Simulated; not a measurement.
# B: a trial structure relaxed, part 3 of 4

The task: take a trial cell of B to zero force and stress.

DFT PBE, scalar-relativistic, plane waves, PAW. Earlier steps stand in the parts before.

## Step 8: A loose first relaxation (after the kick)

Contents of input.yaml:

```yaml
crystal:
  lattice:
    - [2.8267683004, 0.0, 0.0]
    - [-0.3604997341, 3.6903438861, 0.0]
    - [-0.0899649773, -0.6212479842, 5.0557043001]
  atoms:
    - { symbol: B, position: [0.0151763106, 0.9329988319, 0.0764503187] }
    - { symbol: B, position: [0.9795124453, 0.8190525968, 0.4149608323] }
    - { symbol: B, position: [0.9892705206, 0.4565375272, 0.0948413184] }
    - { symbol: B, position: [0.9803588653, 0.3241994645, 0.4187443722] }
    - { symbol: B, position: [0.5249690091, 0.1336045489, 0.9123348615] }
    - { symbol: B, position: [0.5077952761, 0.0971703952, 0.5721444166] }
    - { symbol: B, position: [0.4994873882, 0.6433362451, 0.9244499188] }
    - { symbol: B, position: [0.5034301849, 0.5931003903, 0.5860739615] }
basis:
  ecutwfc: 420
kpoints:
  mp_grid: { grid: [6, 6, 4] }
hamiltonian:
  xc: pbe
scf:
  occupations: { method: gaussian, width: 0.1 }
  lower_state_search: "off"
output:
  forces: true
  stress: true
  eigenvalues: true
relax:
  adjacent_minimum: "off"
  f_tol: 0.04
  max_steps: 70
  cell: { stress_tol: 0.4 }
```

Started as:

```bash
$ dft run input.yaml --threads 1 --pin off --max-ram 2560MiB --backend cpu --events-out ev --progress --plain --runs-dir out
```

The log of the run:

```text
Warning: RAYON_NUM_THREADS=1 ignored (pool sized by the plan → 1); use --threads N
Engine: dft, aarch64-unknown-linux-gnu
Pseudopotentials: kind: paw
Pseudopotential: B, paw, valence charge 3, recommended cutoff 420 eV (normal), B.paw
Functional definition: PBE
  parameter kappa = 0.804
  parameter beta = 0.06672455060314922
  exchange = pbe_x(kappa = kappa, mu = beta*pi^2/3)
  correlation = pbe_c(beta = beta)
Crystal: 8 atoms, lattice volume = 52.740 Å³
Basis set: ecut = 420 eV, 1033 PW (Γ), exchange–correlation on 40×50×72 points (8 copies of the dense FFT grid, shifted against one another)
Bands: 20, of which v1, the nominal top of the filled ones, is band 12 counted from 1 (11 counted from 0)
Symmetry: 1 space group operations
Space group: P1 (ITA 1), of the structure as read, at distance tolerance 3.8e-5 Å
k-points: 76 of 144 (time reversal used)
Non-local potential: B, projectors of the file, l = 0: 2, l = 1: 2, l = 2: 1
PAW form: soft (Blöchl's): semilocal exchange-correlation on the pseudo side does not see the compensation charge
PAW one-centre angular grid: B, 110 points (default); XC on 64 Gauss nodes
Initial density: superposition of atomic densities (neutral atoms: chi_scale 0, normalization atom), corrected by the library's trained network
Initial wavefunctions: pseudopotential atomic-orbital guess
Functional: x = pbe(κ = 0.804, μ = 0.2195149727645171), c = pbe(β = 0.06672455060314922)
SCF iter   1: F=—  HF=-1243.923421 eV  |F-HF|=—  |Δ(HF+E_count)|=         —  Δρ=7.59e-3  dr2=2.55e-2  ethr=1.77e-3  ⟨swp⟩=5.5  Hψ=7777  notcnv=0  defer=4
preconditioner: auto → Kerker (q_TF=auto, 2.393 Å⁻¹)  [metal: Δε(μ)=0.020 eV  Ē_g=12.254 eV  σ=0.100 eV  W_gap=0.11  n_scr=10 (ndim 8)  ℏωp=25.0 eV  f_vac=0.000  D(μ)=0.99/eV (n_scr^D=4)]
SCF iter   2: F=—  HF=-1243.919163 eV  |F-HF|=—  |Δ(HF+E_count)|=   4.26e-3  Δρ=4.47e-3  dr2=9.15e-3  ethr=1.06e-4  ⟨swp⟩=1.0  Hψ=2128  notcnv=0  defer=9
SCF iter   3: F=—  HF=-1243.916469 eV  |F-HF|=—  |Δ(HF+E_count)|=   2.69e-3  Δρ=4.47e-4  dr2=1.18e-4  ethr=3.81e-5  ⟨swp⟩=2.3  Hψ=2255  notcnv=0  defer=9
SCF iter   4: F=—  HF=-1243.916472 eV  |F-HF|=—  |Δ(HF+E_count)|=   3.55e-6  Δρ=9.29e-5  dr2=4.90e-6  ethr=4.90e-7  ⟨swp⟩=2.0  Hψ=2224  notcnv=0  defer=9
SCF iter   5: F=—  HF=-1243.916476 eV  |F-HF|=—  |Δ(HF+E_count)|=   3.54e-6  Δρ=2.42e-5  dr2=2.66e-7  ethr=2.04e-8  ⟨swp⟩=2.8  Hψ=2191  notcnv=0  defer=9
SCF iter   6: F=-1243.916476 eV  HF=-1243.916476 eV  |F-HF|=9.33e-9  |Δ(HF+E_count)|=   1.77e-7  Δρ=4.95e-6  dr2=8.38e-9  ethr=4.17e-10  ⟨swp⟩=8.4  Hψ=7018  notcnv=0
SCF 1 converged in 6 iterations: F = -1243.916476 eV  dr2 = 8.38e-9
relax step   1: F+E_penalty+E_count = -1243.91647594 eV  Δ(F+E_penalty+E_count) = +0.000e0 eV  max|allowed force component| = 6.314e-1 eV/Å  Δτ_max = 0.0000 Å  P = +1.435 GPa  Ω = 52.740 Å³  (6 SCF iters, dr2 threshold 1.00e-7 eV, accepted)
Crystal: 8 atoms, lattice volume = 53.097 Å³
Basis set: ecut = 420 eV, 1039 PW (Γ), exchange–correlation on 40×50×72 points (8 copies of the dense FFT grid, shifted against one another)
Initial density: handed on by an earlier stage of this run
Initial wavefunctions: those handed on with the density
iter 1 solved again at ethr=4.24e-5 eV; its pass at ethr=3.10e-3 eV (dr2=1.02e-2 eV) is discarded
SCF iter   1: F=—  HF=-1244.017366 eV  |F-HF|=—  |Δ(HF+E_count)|=         —  Δρ=4.49e-3  dr2=1.01e-2  ethr=4.24e-5  ⟨swp⟩=1.3  Hψ=9508  notcnv=0
preconditioner: auto → Kerker (q_TF=auto, 2.390 Å⁻¹)  [metal: Δε(μ)=0.051 eV  Ē_g=12.216 eV  σ=0.100 eV  W_gap=0.27  n_scr=10 (ndim 8)  ℏωp=25.0 eV  f_vac=0.000  D(μ)=0.83/eV (n_scr^D=2)]
SCF iter   2: F=—  HF=-1244.015680 eV  |F-HF|=—  |Δ(HF+E_count)|=   1.69e-3  Δρ=2.46e-3  dr2=2.82e-3  ethr=4.20e-5  ⟨swp⟩=1.0  Hψ=1520  notcnv=0
SCF iter   3: F=—  HF=-1244.015020 eV  |F-HF|=—  |Δ(HF+E_count)|=   6.60e-4  Δρ=2.36e-4  dr2=2.55e-5  ethr=1.18e-5  ⟨swp⟩=2.2  Hψ=2283  notcnv=0
SCF iter   4: F=—  HF=-1244.015023 eV  |F-HF|=—  |Δ(HF+E_count)|=   2.43e-6  Δρ=6.09e-5  dr2=1.50e-6  ethr=1.06e-7  ⟨swp⟩=2.2  Hψ=2424  notcnv=0
SCF iter   5: F=-1244.015023 eV  HF=-1244.015023 eV  |F-HF|=1.19e-8  |Δ(HF+E_count)|=   3.50e-7  Δρ=9.11e-6  dr2=7.12e-8  ethr=3.33e-9  ⟨swp⟩=5.6  Hψ=6828  notcnv=0
SCF 2 converged in 5 iterations: F = -1244.015023 eV  dr2 = 7.12e-8
relax step   2: F+E_penalty+E_count = -1244.01502294 eV  Δ(F+E_penalty+E_count) = -9.855e-2 eV  max|allowed force component| = 3.532e-1 eV/Å  Δτ_max = 0.0254 Å  P = +0.649 GPa  Ω = 53.097 Å³  energy of the carried Pulay correction = -8.050e-4 eV  (5 SCF iters, dr2 threshold 8.00e-7 eV, accepted)
Crystal: 8 atoms, lattice volume = 53.319 Å³
Basis set: ecut = 420 eV, 1043 PW (Γ), exchange–correlation on 40×50×72 points (8 copies of the dense FFT grid, shifted against one another)
iter 1 solved again at ethr=8.00e-5 eV; its pass at ethr=3.10e-3 eV (dr2=1.92e-2 eV) is discarded
SCF iter   1: F=—  HF=-1244.067108 eV  |F-HF|=—  |Δ(HF+E_count)|=         —  Δρ=5.59e-3  dr2=1.91e-2  ethr=8.00e-5  ⟨swp⟩=1.3  Hψ=9329  notcnv=0
preconditioner: auto → Kerker (q_TF=auto, 2.388 Å⁻¹)  [metal: Δε(μ)=0.032 eV  Ē_g=12.176 eV  σ=0.100 eV  W_gap=0.18  n_scr=10 (ndim 8)  ℏωp=24.9 eV  f_vac=0.000  D(μ)=0.94/eV (n_scr^D=4)]
SCF iter   2: F=—  HF=-1244.062670 eV  |F-HF|=—  |Δ(HF+E_count)|=   4.44e-3  Δρ=2.97e-3  dr2=5.30e-3  ethr=7.98e-5  ⟨swp⟩=1.0  Hψ=1520  notcnv=0
SCF iter   3: F=—  HF=-1244.060784 eV  |F-HF|=—  |Δ(HF+E_count)|=   1.89e-3  Δρ=2.46e-4  dr2=4.09e-5  ethr=2.21e-5  ⟨swp⟩=2.4  Hψ=2359  notcnv=0
SCF iter   4: F=—  HF=-1244.060778 eV  |F-HF|=—  |Δ(HF+E_count)|=   5.87e-6  Δρ=8.09e-5  dr2=3.05e-6  ethr=1.70e-7  ⟨swp⟩=2.6  Hψ=2438  notcnv=0
SCF iter   5: F=-1244.060778 eV  HF=-1244.060778 eV  |F-HF|=6.14e-8  |Δ(HF+E_count)|=   3.25e-7  Δρ=1.20e-5  dr2=1.69e-7  ethr=3.33e-9  ⟨swp⟩=6.0  Hψ=7394  notcnv=0
SCF 3 converged in 5 iterations: F = -1244.060778 eV  dr2 = 1.69e-7
relax step   3: F+E_penalty+E_count = -1244.06077804 eV  Δ(F+E_penalty+E_count) = -4.576e-2 eV  max|allowed force component| = 2.836e-1 eV/Å  Δτ_max = 0.0192 Å  P = +0.304 GPa  Ω = 53.319 Å³  energy of the carried Pulay correction = -1.302e-3 eV  (5 SCF iters, dr2 threshold 8.00e-7 eV, accepted)
[... from here on, the SCF cycles and remarks between the steps are left out ...]
relax step   4: F+E_penalty+E_count = -1244.09367459 eV  Δ(F+E_penalty+E_count) = -3.290e-2 eV  max|allowed force component| = 3.932e-1 eV/Å  Δτ_max = 0.2000 Å  P = +0.283 GPa  Ω = 53.531 Å³  energy of the carried Pulay correction = -1.774e-3 eV  (6 SCF iters, dr2 threshold 8.00e-7 eV, accepted)
relax step   5: F+E_penalty+E_count = -1244.13315967 eV  Δ(F+E_penalty+E_count) = -3.949e-2 eV  max|allowed force component| = 2.161e-1 eV/Å  Δτ_max = 0.0206 Å  P = -0.829 GPa  Ω = 53.775 Å³  energy of the carried Pulay correction = -2.314e-3 eV  (6 SCF iters, dr2 threshold 8.00e-7 eV, accepted)
relax step   6: F+E_penalty+E_count = -1244.11324072 eV  Δ(F+E_penalty+E_count) = +1.992e-2 eV  max|allowed force component| = 7.538e-1 eV/Å  Δτ_max = 0.2000 Å  P = +0.199 GPa  Ω = 53.701 Å³  energy of the carried Pulay correction = -2.151e-3 eV  (6 SCF iters, dr2 threshold 8.00e-7 eV, rejected (line search))
relax step   7: F+E_penalty+E_count = -1244.21635657 eV  Δ(F+E_penalty+E_count) = -8.320e-2 eV  max|allowed force component| = 1.446e-1 eV/Å  Δτ_max = 0.1000 Å  P = +0.071 GPa  Ω = 53.427 Å³  energy of the carried Pulay correction = -1.542e-3 eV  (7 SCF iters, accepted)
relax step   8: F+E_penalty+E_count = -1244.20985921 eV  Δ(F+E_penalty+E_count) = +6.497e-3 eV  max|allowed force component| = 4.221e-1 eV/Å  Δτ_max = 0.0930 Å  P = +0.962 GPa  Ω = 53.555 Å³  energy of the carried Pulay correction = -1.828e-3 eV  (5 SCF iters, dr2 threshold 8.00e-7 eV, rejected (line search))
relax step   9: F+E_penalty+E_count = -1244.23262271 eV  Δ(F+E_penalty+E_count) = -1.627e-2 eV  max|allowed force component| = 1.398e-1 eV/Å  Δτ_max = 0.0267 Å  P = +0.093 GPa  Ω = 53.587 Å³  energy of the carried Pulay correction = -1.898e-3 eV  (7 SCF iters, accepted)
relax step  10: F+E_penalty+E_count = -1244.24593756 eV  Δ(F+E_penalty+E_count) = -1.331e-2 eV  max|allowed force component| = 1.010e-1 eV/Å  Δτ_max = 0.0286 Å  P = +0.004 GPa  Ω = 53.710 Å³  energy of the carried Pulay correction = -2.170e-3 eV  (5 SCF iters, dr2 threshold 8.00e-7 eV, accepted)
relax step  11: F+E_penalty+E_count = -1244.26207819 eV  Δ(F+E_penalty+E_count) = -1.614e-2 eV  max|allowed force component| = 1.915e-1 eV/Å  Δτ_max = 0.0359 Å  P = -0.063 GPa  Ω = 53.840 Å³  energy of the carried Pulay correction = -2.459e-3 eV  (5 SCF iters, dr2 threshold 8.00e-7 eV, accepted)
relax step  12: F+E_penalty+E_count = -1244.26733706 eV  Δ(F+E_penalty+E_count) = -5.259e-3 eV  max|allowed force component| = 2.017e-1 eV/Å  Δτ_max = 0.0484 Å  P = +0.098 GPa  Ω = 53.801 Å³  energy of the carried Pulay correction = -2.372e-3 eV  (5 SCF iters, dr2 threshold 8.00e-7 eV, accepted)
relax step  13: F+E_penalty+E_count = -1244.11532487 eV  Δ(F+E_penalty+E_count) = +1.520e-1 eV  max|allowed force component| = 4.499e-1 eV/Å  Δτ_max = 0.1493 Å  P = -0.712 GPa  Ω = 53.704 Å³  energy of the carried Pulay correction = -2.159e-3 eV  (5 SCF iters, dr2 threshold 8.00e-7 eV, rejected (line search))
relax step  14: F+E_penalty+E_count = -1244.27026833 eV  Δ(F+E_penalty+E_count) = -2.931e-3 eV  max|allowed force component| = 2.061e-1 eV/Å  Δτ_max = 0.0464 Å  P = +0.603 GPa  Ω = 53.719 Å³  energy of the carried Pulay correction = -2.191e-3 eV  (7 SCF iters, accepted)
relax step  15: F+E_penalty+E_count = -1244.27530672 eV  Δ(F+E_penalty+E_count) = -5.038e-3 eV  max|allowed force component| = 8.608e-2 eV/Å  Δτ_max = 0.0172 Å  P = -2.629 GPa  Ω = 54.425 Å³  energy of the carried Pulay correction = -3.746e-3 eV  (5 SCF iters, dr2 threshold 8.00e-7 eV, accepted)
relax step  16: F+E_penalty+E_count = -1244.24953184 eV  Δ(F+E_penalty+E_count) = +2.577e-2 eV  max|allowed force component| = 1.791e-1 eV/Å  Δτ_max = 0.0348 Å  P = -1.962 GPa  Ω = 54.387 Å³  energy of the carried Pulay correction = -3.664e-3 eV  (5 SCF iters, dr2 threshold 8.00e-7 eV, rejected (line search))
relax step  17: F+E_penalty+E_count = -1244.28251741 eV  Δ(F+E_penalty+E_count) = -7.211e-3 eV  max|allowed force component| = 1.949e-2 eV/Å  Δτ_max = 0.0045 Å  P = -0.277 GPa  Ω = 53.907 Å³  energy of the carried Pulay correction = -2.608e-3 eV  (7 SCF iters, accepted)
relax step  18: F+E_penalty+E_count = -1244.28255033 eV  Δ(F+E_penalty+E_count) = -3.292e-5 eV  max|allowed force component| = 2.791e-2 eV/Å  Δτ_max = 0.0078 Å  P = -0.062 GPa  Ω = 53.843 Å³  energy of the carried Pulay correction = -2.465e-3 eV  (4 SCF iters, dr2 threshold 4.84e-7 eV, accepted)
relax step  19: F+E_penalty+E_count = -1244.30953495 eV  Δ(F+E_penalty+E_count) = -2.698e-2 eV  max|allowed force component| = 2.559e-2 eV/Å  Δτ_max = 0.0000 Å  P = +0.371 GPa  Ω = 53.843 Å³  stress off target by 1.46e0 GPa  SCF on the basis re-selected at this cell (its energy is not comparable with the rows above)  (5 SCF iters)
basis re-selected at this cell: Δ(F+E_penalty+E_count) = -2.698e-2 eV, ΔP = +0.433 GPa vs the last step (what re-selecting the basis moved, of the pressure what is left beyond the Pulay correction that the steps carried, after the strain that the cell walked since its last selection, with what the two solves' SCF thresholds leave and, on support functions, any second-order correction that the steps lacked; it is no measure of the basis error at this ecutwfc). The dense FFT grid was sized anew with the basis: this SCF ran on 24×25×36 points, the steps before it on 20×25×36, so part of this shift can come from that change (see relax.cell in the input reference). This SCF's stress stands 1.46e0 GPa from its target on what of the cell is left free (relax.cell.stress_tol is 4.00e-1 GPa) and its largest allowed force component is 2.56e-2 eV/Å (relax.f_tol is 4.00e-2 eV/Å): not within both, so this SCF does not close the relaxation
Crystal: 8 atoms, lattice volume = 53.938 Å³
Basis set: ecut = 420 eV, 1047 PW (Γ), exchange–correlation on 48×50×72 points (8 copies of the dense FFT grid, shifted against one another)
iter 1 solved again at ethr=8.54e-7 eV; its pass at ethr=3.10e-3 eV (dr2=2.05e-4 eV) is discarded
SCF iter   1: F=—  HF=-1244.310665 eV  |F-HF|=—  |Δ(HF+E_count)|=         —  Δρ=8.09e-4  dr2=1.85e-4  ethr=8.54e-7  ⟨swp⟩=2.2  Hψ=9148  notcnv=0
preconditioner: auto → Kerker (q_TF=auto, 2.384 Å⁻¹)  [metal: Δε(μ)=0.085 eV  Ē_g=12.033 eV  σ=0.100 eV  W_gap=0.45  n_scr=12 (ndim 8)  ℏωp=24.8 eV  f_vac=0.000  D(μ)=0.83/eV (n_scr^D=2)]
SCF iter   2: F=—  HF=-1244.310664 eV  |F-HF|=—  |Δ(HF+E_count)|=   8.04e-7  Δρ=4.68e-4  dr2=5.81e-5  ethr=7.71e-7  ⟨swp⟩=1.0  Hψ=1520  notcnv=0
SCF iter   3: F=-1244.310665 eV  HF=-1244.310665 eV  |F-HF|=6.54e-8  |Δ(HF+E_count)|=   1.63e-6  Δρ=4.26e-5  dr2=7.01e-7  ethr=3.33e-9  ⟨swp⟩=4.7  Hψ=7672  notcnv=0
SCF 20 converged in 3 iterations: F = -1244.310665 eV  dr2 = 7.01e-7
relax step  20: F+E_penalty+E_count = -1244.31066550 eV  Δ(F+E_penalty+E_count) = -1.131e-3 eV  max|allowed force component| = 2.193e-2 eV/Å  Δτ_max = 0.0051 Å  P = +0.044 GPa  Ω = 53.938 Å³  energy of the carried Pulay correction = -2.402e-4 eV  (3 SCF iters, dr2 threshold 8.00e-7 eV, accepted)
Basis set: ecut = 420 eV, 1047 PW (Γ), exchange–correlation on 48×54×72 points (8 copies of the dense FFT grid, shifted against one another)
iter 1 solved again at ethr=2.84e-8 eV; its pass at ethr=3.10e-3 eV (dr2=6.81e-6 eV) is discarded
SCF iter   1: F=—  HF=-1244.310951 eV  |F-HF|=—  |Δ(HF+E_count)|=         —  Δρ=4.79e-5  dr2=7.11e-7  ethr=2.84e-8  ⟨swp⟩=3.2  Hψ=11934  notcnv=0
preconditioner: auto → Kerker (q_TF=auto, 2.384 Å⁻¹)  [metal: Δε(μ)=0.084 eV  Ē_g=12.033 eV  σ=0.100 eV  W_gap=0.45  n_scr=12 (ndim 8)  ℏωp=24.8 eV  f_vac=0.000  D(μ)=0.83/eV (n_scr^D=2)]
Step cancelled. What follows is not a result of the run: it is the report of the last solve that finished, which converged after 3 SCF iterations.
Free energy (F): -1244.310665 eV
Harris-Foulkes:  -1244.310665 eV  (|F-HF|=6.54e-8)
Internal energy: -1244.306515 eV  (E = F + TS)
E sigma→0 (E₀):  -1244.308590 eV
Entropy (-TS):   -0.004150 eV (-0.519 meV/atom)
Fermi energy:    10.490506 eV
--- Per-component energies (eV) ---
  E_band       = 91.549190
  E_kinetic    = 394.008782
  E_local      = -122.078163  (includes V_loc(G=0)·N_el)
  E_nonlocal   = 91.598143
  E_hartree    = 28.109640
  E_xc         = -258.453093
  E_vxc        = -307.104166  (∫ρ·V_xc dr)
  E_paw        = -628.532269  (= ΣΔE_a)
  E_vpaw       = -21.100019  (= ΣTr[D̂ρ^β])
  E_aug_tail   = -0.000023  (compensation charges beyond the density's cutoff)
  E_ewald      = -748.959533
  E_smearing   = -0.004150  (= −TS)
  E_closure    = -0.000000  (closes the sum)
  Σ components = -1244.310665   (vs F -1244.310665, Δ=0.00e0)
--- Forces (eV/Å), atoms counted from 1 ---
  atom   1  B      0.01508845    -0.01325645     0.00464451
  atom   2  B     -0.01118909     0.00899626    -0.01041141
  atom   3  B      0.00234662    -0.00853047     0.00129056
  atom   4  B     -0.00835037     0.01441774     0.00341635
  atom   5  B     -0.00769258     0.00621501     0.00936283
  atom   6  B      0.01304565    -0.02118730    -0.00594600
  atom   7  B     -0.01198485     0.02192577     0.00647902
  atom   8  B      0.00873637    -0.00857979    -0.00883731
  max |Σ_I F_I| component: 1.45e-6 eV/Å
--- Stress (GPa, compression-positive) ---
       -0.531054       0.069216      -0.021576
        0.069187      -0.317092       0.177773
       -0.021582       0.177759      -0.127750
  P = ⅓ Tr σ = -0.3253 GPa (-3.253 kbar)
--- Band table (eV; the first three rows and the last of 76) ---
  k-point 0: bands = ["-5.7578", "-1.5014", "-0.1995", "2.2541", "3.1280", "5.5084", "5.6864", "6.1229", "7.9878", "8.6426", "9.5236", "10.1338", "11.3715", "12.6981", "13.3259", "14.5814", "15.5126", "16.6591", "16.9884", "17.0950"]
  k-point 1: bands = ["-5.4747", "-2.9858", "1.7968", "2.4807", "3.1725", "4.7022", "5.9442", "6.3095", "7.1751", "8.3275", "8.6921", "10.1182", "11.9208", "13.3818", "13.4614", "14.6260", "14.8125", "16.4781", "17.5609", "18.0159"]
  k-point 2: bands = ["-4.8904", "-4.1327", "2.9865", "3.0204", "4.0852", "4.5345", "4.6780", "6.2011", "6.8452", "6.9640", "8.8431", "10.0656", "12.5831", "13.7691", "14.1037", "14.3391", "14.4677", "15.9866", "17.8737", "18.6344"]
  k-point 75: bands = ["-1.0514", "-1.0491", "-0.1828", "-0.1796", "2.4777", "2.4783", "2.9607", "2.9623", "7.9610", "7.9669", "8.6744", "8.6794", "12.9406", "12.9482", "15.2379", "15.2494", "15.5578", "15.5602", "18.2243", "18.2276"]
End of that report.
Error: SIGTERM received: cancelled by the caller after 1 completed SCF iterations
```

It took 5.5 min on 1 thread of Arm Neoverse N1, shared host.


(Part 3 of 4 ends here.)
